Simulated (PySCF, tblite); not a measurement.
# C₄H₂BF₃S: geometry, infrared bands and NMR shifts

Aim: predict the infrared bands and NMR shifts of C₄H₂BF₃S (`C#CBSC(F)=C(F)F`).

Computed with tblite 0.8.0 and PySCF 2.14.0, with density-fitted response routines of our own, on a single molecule in the gas phase. Atoms count from 0, in the outputs and in this text.

### Step 1. The molecule as given

11 atoms, charge 0, multiplicity 1; geometry from: force field or distance geometry start.

Bonds of the start (Å): C0–C1 1.19, C1–B2 1.55, B2–S3 1.87, S3–C4 1.79, C4–F5 1.35, C4–C6 1.34, C6–F7 1.36, C6–F8 1.36, C0–H9 1.06, B2–H10 1.17.

### Step 2. Geometry optimisation with GFN2-xTB

What the job is given:

```
{"job": {"kind": "relax", "xc": "GFN2-xTB", "basis": "xTB"}, "charge": 0, "multiplicity": 1}
C      0.801900    -0.147800    -3.042900
C      1.128100    -0.154000    -1.895600
B      1.571000    -0.179500    -0.410100
S      0.644700    -1.257600     0.812600
C     -0.538500     0.022800     1.232600
F     -0.246900     0.904500     2.214700
C     -1.703700     0.118100     0.576900
F     -2.582100     1.097900     0.912800
F     -2.017000    -0.765700    -0.406700
H      0.490500    -0.134200    -4.052800
H      2.457400     0.498000    -0.053700
```

Run with:

```sh
> OMP_NUM_THREADS=1 python probes_run.py task.json out
```

This one command runs all jobs of the session in turn.

The log of the run:

```text
step      E/eV     max force
  0    -765.48949    3.130
  1    -765.49315    5.499
  2    -765.66001    0.931
  3    -765.69180    0.548
  4    -765.71138    0.494
  5    -765.72050    0.287
  6    -765.72562    0.276
  7    -765.72808    0.167
  8    -765.72950    0.162
  9    -765.73144    0.135
 10    -765.73321    0.129
 11    -765.73441    0.102
 12    -765.73510    0.096
 13    -765.73587    0.123
 14    -765.73707    0.158
 15    -765.73857    0.147
 16    -765.73992    0.092
 17    -765.74096    0.092
 18    -765.74185    0.108
 19    -765.74267    0.110
 20    -765.74334    0.075
 21    -765.74391    0.087
 22    -765.74464    0.117
 23    -765.74582    0.171
 24    -765.74732    0.186
 25    -765.74851    0.113
 26    -765.74927    0.112
 27    -765.75014    0.115
 28    -765.75176    0.192
 29    -765.75478    0.297
 30    -765.75908    0.362
 31    -765.76404    0.309
 32    -765.76996    0.246
 33    -765.77589    0.329
 34    -765.78414    0.570
 35    -765.79556    0.733
 36    -765.80345    0.741
 37    -765.82390    0.486
 38    -765.84794    0.603
 39    -765.88963    0.965
 40    -765.92725    0.914
 41    -765.96324    0.983
 42    -766.01459    0.722
 43    -766.06117    0.848
 44    -766.08744    0.621
 45    -766.13045    0.526
 46    -766.15880    1.129
 47    -766.19390    1.535
 48    -766.22816    0.424
 49    -766.24672    0.478
 50    -766.27184    0.940
 51    -766.28833    0.809
 52    -766.29905    0.484
 53    -766.30879    0.381
 54    -766.32050    0.295
 55    -766.33206    0.323
 56    -766.33921    0.375
 57    -766.34660    0.269
 58    -766.35202    0.278
 59    -766.35625    0.150
 60    -766.35974    0.174
 61    -766.36219    0.080
 62    -766.36318    0.111
 63    -766.36396    0.072
 64    -766.36522    0.082
 65    -766.36683    0.109
 66    -766.36805    0.090
 67    -766.36884    0.112
 68    -766.36953    0.101
 69    -766.37035    0.086
 70    -766.37148    0.123
 71    -766.37267    0.121
 72    -766.37361    0.125
 73    -766.37422    0.099
 74    -766.37477    0.091
 75    -766.37558    0.095
 76    -766.37671    0.098
 77    -766.37779    0.085
 78    -766.37863    0.093
 79    -766.37932    0.114
 80    -766.38003    0.115
 81    -766.38063    0.084
 82    -766.38093    0.042
 83    -766.38101    0.015
 84    -766.38103    0.011
 85    -766.38104    0.010
```

Along the way: (not every step is listed)

| step | energy from step 0 (eV) | largest force (eV/Å) |
| --- | --- | --- |
| 0 | 0.0000 | 3.1298 |
| 1 | -0.0037 | 5.4990 |
| 2 | -0.1705 | 0.9314 |
| 3 | -0.2023 | 0.5480 |
| 4 | -0.2219 | 0.4943 |
| 5 | -0.2310 | 0.2872 |
| 6 | -0.2361 | 0.2763 |
| 7 | -0.2386 | 0.1675 |
| 8 | -0.2400 | 0.1616 |
| 15 | -0.2491 | 0.1466 |
| 22 | -0.2551 | 0.1168 |
| 29 | -0.2653 | 0.2974 |
| 36 | -0.3140 | 0.7409 |
| 43 | -0.5717 | 0.8482 |
| 50 | -0.7823 | 0.9401 |
| 57 | -0.8571 | 0.2685 |
| 64 | -0.8757 | 0.0816 |
| 71 | -0.8832 | 0.1205 |
| 78 | -0.8891 | 0.0926 |
| 80 | -0.8905 | 0.1151 |
| 81 | -0.8911 | 0.0840 |
| 82 | -0.8914 | 0.0425 |
| 83 | -0.8915 | 0.0154 |
| 84 | -0.8915 | 0.0110 |
| 85 | -0.8915 | 0.0098 |

Close pairs (by a distance rule), those that changed most:

| bond | before (Å) | after (Å) | change (Å) |
| --- | --- | --- | --- |
| B2–S3 | 1.875 | 1.779 | -0.095 |
| C1–B2 | 1.550 | 1.496 | -0.054 |
| C6–F8 | 1.359 | 1.325 | -0.034 |
| C6–F7 | 1.358 | 1.325 | -0.033 |
| S3–C4 | 1.793 | 1.774 | -0.019 |
| C0–C1 | 1.193 | 1.206 | +0.013 |
| C4–F5 | 1.352 | 1.339 | -0.012 |
| C4–C6 | 1.340 | 1.329 | -0.011 |

The final coordinates are the input of the step that follows.

### Step 3. Harmonic vibrations with GFN2-xTB

What the job is given:

```
{"job": {"kind": "ir", "xc": "GFN2-xTB", "basis": "xTB"}, "charge": 0, "multiplicity": 1}
C      0.397811     0.378661    -2.510795
C      0.992716    -0.061165    -1.558226
B      1.715162    -0.596971    -0.362501
S      1.052928    -0.425879     1.280268
C     -0.490783     0.403905     1.006621
F     -0.602411     1.619475     1.557866
C     -1.520061    -0.113129     0.343460
F     -2.678004     0.492313     0.125752
F     -1.504079    -1.316252    -0.212126
H     -0.107338     0.753989    -3.353680
H      2.749483    -1.132276    -0.428924
```

The log of the run:

```text
mode    cm-1     km/mol
  1      37.4      0.32
  2      70.8      0.75
  3      98.5      0.18
  4     132.7      0.71
  5     161.7      2.75
  6     206.0      1.96
  7     279.8      2.29
  8     325.3      1.05
  9     378.9      8.73
 10     402.7     10.63
 11     432.2     14.72
 12     451.0      3.94
 13     475.9      0.34
 14     642.0      0.60
 15     653.3     16.78
 16     656.7      9.11
 17     715.1     71.06
 18     737.9     46.27
 19     914.4      7.62
 20     976.7    132.26
 21    1103.8    138.73
 22    1126.9    174.75
 23    1205.9    225.18
 24    1739.8     97.26
 25    2193.5     45.77
 26    2685.7     58.06
 27    3365.8      2.18
```

The strongest bands and the atoms that carry them (share of the mass-weighted mode):

| cm⁻¹ | km/mol | atoms |
| --- | --- | --- |
| 715 | 71.1 | H9 52 %, H10 23 %, B2 14 % |
| 738 | 46.3 | B2 52 %, S3 17 %, H9 14 %, H10 10 % |
| 977 | 132.3 | C4 50 %, F7 22 %, F8 12 % |
| 1104 | 138.7 | B2 65 %, H10 19 % |
| 1127 | 174.8 | C4 57 %, F5 27 %, C6 11 % |
| 1206 | 225.2 | C6 71 %, F8 16 %, F7 11 % |
| 1740 | 97.3 | C6 55 %, C4 42 % |
| 2686 | 58.1 | H10 92 % |

### Step 4. Shielding tensors: PBE0/pcSseg-1

The job, as its differences from that of step 3:

```diff
@@ -1,2 +1,2 @@
-{"job": {"kind": "ir", "xc": "GFN2-xTB", "basis": "xTB"}, "charge": 0, "multiplicity": 1}
+{"job": {"kind": "nmr", "xc": "PBE0", "basis": "pcSseg-1"}, "charge": 0, "multiplicity": 1}
 C      0.397811     0.378661    -2.510795
```

With the program's defaults for keys left out, this is: GIAO PBE0/pcSseg-1 NMR shielding, non-relativistic, gas phase.

The log of the run:

```text
coarse grid: 11552 points
cycle   1  E = -875.2177853449  dE =  1.486e+00  |g| = 7.785e-01  |ddm| = 3.350e+00
cycle   2  E = -875.0838364942  dE =  1.339e-01  |g| = 1.195e+00  |ddm| = 1.350e+00
cycle   3  E = -875.3272333415  dE = -2.434e-01  |g| = 1.102e-01  |ddm| = 8.282e-01
cycle   4  E = -875.3285626563  dE = -1.329e-03  |g| = 7.274e-02  |ddm| = 1.254e-01
cycle   5  E = -875.3297365635  dE = -1.174e-03  |g| = 2.950e-02  |ddm| = 6.414e-02
cycle   6  E = -875.3299417068  dE = -2.051e-04  |g| = 4.821e-03  |ddm| = 2.334e-02
cycle   7  E = -875.3299459030  dE = -4.196e-06  |g| = 1.730e-03  |ddm| = 4.255e-03
final grid: 113344 points
cycle   8  E = -875.4026690584  dE = -3.612e-05  |g| = 8.311e-03  |ddm| = 2.983e-02
cycle   9  E = -875.4026547968  dE =  1.426e-05  |g| = 1.189e-02  |ddm| = 1.919e-02
cycle  10  E = -875.4026845735  dE = -2.978e-05  |g| = 1.103e-03  |ddm| = 1.115e-02
cycle  11  E = -875.4026847514  dE = -1.779e-07  |g| = 5.299e-04  |ddm| = 1.098e-03
cycle  12  E = -875.4026848170  dE = -6.562e-08  |g| = 1.963e-04  |ddm| = 4.733e-04
cycle  13  E = -875.4026848259  dE = -8.884e-09  |g| = 4.109e-05  |ddm| = 1.601e-04
cycle  14  E = -875.4026848263  dE = -4.311e-10  |g| = 4.822e-06  |ddm| = 5.376e-05
converged SCF energy = -875.4026848263

GIAO shielding tensors (ppm)
atom      isotropic    diamagn.    paramagn.     s11        s22        s33       span
  0 C       56.208     260.536    -204.329      6.262     12.896    149.466    143.204
  1 C       94.571     257.238    -162.667     -6.065     -4.792    294.571    300.635
  2 B       47.804     194.963    -147.159     -9.736     29.179    123.970    133.706
  3 S      337.980    1056.776    -718.796     72.755    439.778    501.406    428.651
  4 C       49.204     255.144    -205.940     12.784     62.779     72.050     59.266
  5 F      340.763     471.005    -130.242    279.466    364.417    378.407     98.940
  6 C       17.561     250.841    -233.280    -49.685     43.205     59.164    108.849
  7 F      263.513     471.339    -207.826    220.145    283.026    287.368     67.222
  8 F      274.958     475.524    -200.567    242.258    278.149    304.467     62.209
  9 H       27.389      32.956      -5.568     24.171     25.530     32.464      8.293
 10 H       25.345      26.997      -1.651     23.755     25.023     27.258      3.503
```

Run time: 76 s. Hardware: 1 thread of Intel Xeon at 2.50GHz, shared host; peak memory 0.75 GiB.

Shifts follow as δ = σ(reference) − σ, with reference shieldings (ppm) from runs at the same level and on the same kind of geometry: ¹H TMS 31.72, ¹³C TMS 186.9, ¹⁹F CFCl3 170.9, ¹¹B BF3·OEt2 100.1, ³³S CS2 504. The references are single molecules in the gas phase, so shifts against H2O, NH3, PH3, H3PO4 or CFCl3 are not on the usual liquid scales and can be off by tens of ppm.

| atoms | environment | σ (ppm) | δ (ppm) | δ scaled to CDCl3 |
| --- | --- | --- | --- | --- |
| C6 | fully substituted alkene carbon | 17.6 | 169.4 | 163.4 |
| C4 | fully substituted alkene carbon | 49.2 | 137.7 | 128.1 |
| C0 | terminal alkyne carbon | 56.2 | 130.7 | 125.7 |
| C1 | alkyne carbon | 94.6 | 92.4 | 88.2 |
| H10 | hydrogen on a boron bonded to C, S | 25.35 | 6.37 | – |
| H9 | hydrogen on a terminal alkyne carbon | 27.39 | 4.33 | 4.19 |
| B2 | boron bonded to C, S, H | 47.8 | 52.3 | – |
| S3 | sulfur bonded to C, B | 338 | 166 | – |
| F7 | vinylic fluorine | 263.5 | -92.6 | – |
| F8 | vinylic fluorine | 275.0 | -104.0 | – |
| F5 | vinylic fluorine | 340.8 | -169.8 | – |

The scaled column applies a straight-line fit of computed shieldings to shifts measured in CDCl3, with any fitted terms for Cl, Br or S neighbours, and one for carbons that bear F (root-mean-square error 0.16 ppm for H, 1.9 ppm for C).

Charges from the same density, by scheme (e):

| atoms | Mulliken | IAO | Hirshfeld | ESP fit |
| --- | --- | --- | --- | --- |
| C0 | -0.19 | -0.16 | -0.06 | -0.17 |
| C1 | -0.09 | -0.14 | -0.12 | -0.29 |
| B2 | 0.25 | -0.07 | 0.10 | 0.35 |
| S3 | -0.01 | 0.22 | 0.04 | -0.15 |
| C4 | 0.02 | 0.06 | 0.02 | 0.14 |
| F5 | -0.25 | -0.24 | -0.08 | -0.13 |
| C6 | 0.58 | 0.52 | 0.15 | 0.24 |
| F7 | -0.23 | -0.23 | -0.06 | -0.10 |
| F8 | -0.23 | -0.23 | -0.06 | -0.11 |

Mayer bond orders: C0–C1 2.49, C1–B2 1.11, B2–S3 1.14, S3–C4 1.03, C4–F5 0.96, C4–C6 1.68, C6–F7 1.02, C6–F8 1.02.

The fields below are evaluated on a grid from the run's orbitals.

Frontier orbitals at PBE0/pcSseg-1, with the share of their density that lies nearest to each atom:

| orbital | energy (eV) | lies on |
| --- | --- | --- |
| HOMO | -7.53 | C4, C6 about 27 % each; S3 14 %; F5 10 % |
| LUMO | -2.31 | B2 41 %; C0 20 %; S3 12 % |

ELF in a plane through or near 5 of the atoms.

Ten even steps from ' ' (0.00) to '@' (1.00):
```
                                                        
                                                        
                          ........                      
                      ..==**####++==..                  
          ::++++::    ::##%%@@@@%%**..                  
        --@@@@@@@@==::==++::..::##++..                  
      ..**@@@@@@@@##++##++--##::**++..                  
        --%%@@@@@@....++%%++--**%%##**++::              
            ::--==::::--==--==##::--++**--              
            ..++##%%@@%%--  ::**%%##%%**::              
          ::--****++::++==....**@@@@++--::....          
        ..==++%%%%**##%%**::  ::**++==####%%##--..      
        ..==**####::==####==      ..++%%##%%##--..      
          ::--**##****##++--        ==####++--          
            ::##@@@@@@%%--..        ::----..            
              ##@@@@@@%%::                              
              ::++%%##--                                
                                                        
                                                        
                                                        
```
The map spans 10.1 Å across and 10.3 Å up, centred on the molecule. Atoms in the plane (x, y in Å): C0 (-1.6, -1.5), C1 (-1.5, -0.3), B2 (-1.4, 1.1), S3 (0.1, 2.0), C4 (1.3, 0.7).

On the surface of density 0.002 e/bohr³ the electrostatic potential runs from -0.51 V near F5 to 1.76 V near H9.

### Step 5. Outcome

| quantity | value |
| --- | --- |
| strongest single infrared mode (GFN2-xTB) | 1206 cm⁻¹, 225 km/mol |
| zero-point energy (GFN2-xTB) | 31.7 kcal/mol |
| ¹³C shifts against TMS (PBE0/pcSseg-1) | 169.4, 137.7, 130.7, 92.4 ppm |
| ¹H shifts against TMS (PBE0/pcSseg-1) | 6.37, 4.33 ppm |
| ¹¹B shifts against BF3·OEt2 (PBE0/pcSseg-1) | 52.3 ppm |
| ³³S shifts against CS2 (PBE0/pcSseg-1) | 166 ppm |
| ¹⁹F shifts against CFCl3 (PBE0/pcSseg-1) | -92.6, -104.0, -169.8 ppm |
| surface potential, least and greatest | -0.51 V and 1.76 V |

Over 85 steps the energy fell by 0.892 eV; of the close pairs, B2–S3 changed most, 1.875 to 1.779 Å. No mode is imaginary among the 27: a minimum at this level. The strongest single mode, at 1206 cm⁻¹, moves mainly C6. GFN2-xTB is a fitted tight-binding method: band positions and strengths are rough. Its intensities can rank the bands wrongly. At PBE0/pcSseg-1: The largest span, 429 ppm, is at S3, where the paramagnetic term is -719 ppm. At PBE0/pcSseg-1, counted by nearest atom on the grid, the HOMO lies on C4, C6 about 27 % each; S3 14 %, the LUMO on B2 41 %; C0 20 %.
